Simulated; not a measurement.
# SrAlGe: the cost of one run

Program: an electronic-structure code. Level of theory: DFT PBEsol, scalar-relativistic, plane waves, PAW. These are calculated values, not measurements.

### 1 Starting point

The structure is hexagonal, space group P-6m2 (No. 187). Conventional cell: a = 4.297 Å, b = 4.297 Å, c = 4.779 Å, α = 90.00°, β = 90.00°, γ = 120.00°. Sr (site symmetry -6m2) has 6 Ge at 3.44 Å and 6 Al at 3.44 Å as nearest neighbours. Around Al (site symmetry -6m2) lie 3 Ge at 2.48 Å. Around Ge (site symmetry -6m2) lie 3 Al at 2.48 Å.

Structure file:

```cif
data_structure
_symmetry_space_group_name_H-M 'P-6m2'
_symmetry_Int_Tables_number 187
_cell_length_a 4.2965
_cell_length_b 4.2965
_cell_length_c 4.7790
_cell_angle_alpha 90.000
_cell_angle_beta 90.000
_cell_angle_gamma 120.000
_cell_volume 76.40
loop_
_atom_site_label
_atom_site_type_symbol
_atom_site_symmetry_multiplicity
_atom_site_Wyckoff_symbol
_atom_site_fract_x
_atom_site_fract_y
_atom_site_fract_z
_atom_site_occupancy
Sr1 Sr 1 a 0.00000 0.00000 0.00000 1
Al1 Al 1 f 0.66667 0.33333 0.50000 1
Ge1 Ge 1 d 0.33333 0.66667 0.50000 1
```

The structure comes from the Materials Project (structure only).

### 2 A change within a subgroup

The change: strain xx, yy, zz, yz, xz, xy = +2.3, +2.3, +5.3, +0.0, +0.0, +0.0 %; atoms moved by 0.06 Å root mean square, at most 0.08 Å.

input.yaml

```yaml
crystal:
  lattice:
    - [4.395124604, 0.0, 0.0]
    - [-2.1975623021, 3.8062895599, 0.0]
    - [0.0, 0.0, 5.032071415]
  atoms:
    - { symbol: Sr, position: [0.0, 0.0, -0.0085287708] }
    - { symbol: Al, position: [0.66666667, 0.33333333, 0.5177507553] }
    - { symbol: Ge, position: [0.33333333, 0.66666667, 0.4907780155] }
basis:
  ecutwfc: 420
kpoints:
  mp_grid: { grid: [9, 9, 8] }
hamiltonian:
  xc: pbesol
scf:
  occupations: { method: gaussian, width: 0.1 }
output:
  forces: true
  stress: true
  eigenvalues: true
  write_density: true
  write_potential: true
  elf: true
  volumetric_format: npy
```

Launch:

```
dft run input.yaml --threads 1 --pin off --max-ram 1331MiB --backend cpu --events-out ev --progress --plain --runs-dir out
```

What time and memory should one allow on 1 thread of an x86-64 CPU, shared host?

About 36 s, with a peak of 0.45 GiB.
